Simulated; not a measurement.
# PrOs2C: a trial structure relaxed

Where does this trial cell of PrOs2C go when cell and atoms are let free?

Program: an electronic-structure code. Level of theory: DFT PBE, scalar-relativistic, plane waves, PAW; 4f electrons in the core of a trivalent norm-conserving potential. These are calculated values, not measurements.

## Step 1: Starting point

It takes space group P6/mmm (No. 191, hexagonal). The conventional cell has a = 4.024 Å, b = 4.024 Å, c = 6.276 Å, α = 90.00°, β = 90.00°, γ = 120.00°. Around Pr (site symmetry 6/mmm) lie 2 C at 3.14 Å. Around Os (site symmetry -6m2) lie 3 Os at 2.32 Å and 3 C at 2.32 Å. C (site symmetry 6/mmm) has 6 Os at 2.32 Å and 2 Pr at 3.14 Å in its first shell of neighbours.

Coordinates:

```cif
data_structure
_symmetry_space_group_name_H-M 'P 1'
_symmetry_Int_Tables_number 1
_cell_length_a 4.0244
_cell_length_b 4.0244
_cell_length_c 6.2759
_cell_angle_alpha 90.000
_cell_angle_beta 90.000
_cell_angle_gamma 120.000
_cell_volume 88.02
loop_
_atom_site_label
_atom_site_type_symbol
_atom_site_fract_x
_atom_site_fract_y
_atom_site_fract_z
_atom_site_occupancy
Pr1 Pr 0.00000 0.00000 0.00000 1
Os1 Os 0.33333 0.66667 0.50000 1
Os2 Os 0.66667 0.33333 0.50000 1
C1 C 0.00000 0.00000 0.50000 1
```

A structure generator made this guess: random cell by space group and Wyckoff sites (P6/mmm, No. 191). Lengths come from tabulated atomic sizes and are only a guess.

## Step 2: Probe: one point on a coarse mesh

input.yaml

```yaml
crystal:
  lattice:
    - [4.02435425, 0.0, 0.0]
    - [-2.01217713, 3.48519302, 0.0]
    - [0.0, 0.0, 6.275861]
  atoms:
    - { symbol: Pr, position: [0.0, 0.0, 0.0] }
    - { symbol: Os, position: [0.33333333, 0.66666667, 0.5] }
    - { symbol: Os, position: [0.66666667, 0.33333333, 0.5] }
    - { symbol: C, position: [0.0, 0.0, 0.5] }
basis:
  ecutwfc: 660
kpoints:
  mp_grid: { grid: [6, 6, 4] }
hamiltonian:
  xc: pbe
  pseudopotentials:
    kind: paw
    paw: { Pr: "pseudopotentials/pbe/nc/lanthanide_3plus/Pr.nc.paw" }
scf:
  occupations: { method: gaussian, width: 0.1 }
  lower_state_search: "off"
output:
  forces: true
  stress: true
  eigenvalues: true
```

Run with:

```sh
> dft run input.yaml --threads 1 --pin off --max-ram 2560MiB --backend cpu --events-out ev --progress --plain --runs-dir out
```

The program printed, shortened:

```text
Warning: RAYON_NUM_THREADS=1 ignored (pool sized by the plan → 1); use --threads N
Pr: read from a norm-conserving record beside PAW files; such a site has no one-centre terms, and under a hybrid no exact exchange with its core (scaled_semilocal), whatever hamiltonian.pseudopotentials.frozen_core_exchange says
[...]
Pseudopotentials: kind: paw
Pseudopotential: Pr, nc, valence charge 11, recommended cutoff 653.07327 eV (normal), <dir>
Pseudopotential: Os, paw, valence charge 16, recommended cutoff 420 eV (normal), Os.paw
Pseudopotential: C, paw, valence charge 4, recommended cutoff 420 eV (normal), C.paw
Functional definition: PBE
[...]
Crystal: 4 atoms, lattice volume = 88.023 Å³
[...]
SCF converged after 9 iterations
Free energy (F): -24018.257409 eV
[...]
E sigma→0 (E₀):  -24018.250417 eV
Entropy (-TS):   -0.013984 eV (-3.496 meV/atom)
Fermi energy:    13.315836 eV
[...]
--- Forces (eV/Å), atoms counted from 1 ---
  atom   1  Pr     0.00000000     0.00000000     0.00000000
  atom   2  Os    -0.00000000     0.00000000     0.00000000
  atom   3  Os     0.00000000    -0.00000000     0.00000000
  atom   4  C      0.00000000     0.00000000     0.00000000
[...]
--- Stress (GPa, compression-positive) ---
        9.362841       0.000000       0.000000
        0.000000       9.362841       0.000000
        0.000000       0.000000     -22.013422
  P = ⅓ Tr σ = -1.0959 GPa (-10.959 kbar)
--- Band table (eV; the first three rows and the last of 21) ---
[...]
```

It took 10 s on 1 thread of Arm Neoverse N1, shared host; peak memory 0.39 GiB.

From the probe: pressure -1.1 GPa, largest force 0.00 eV/Å, gap on this mesh none (metal). A guess like this is first relaxed loosely on the coarse mesh.

(Continued in part 2 of 3.)
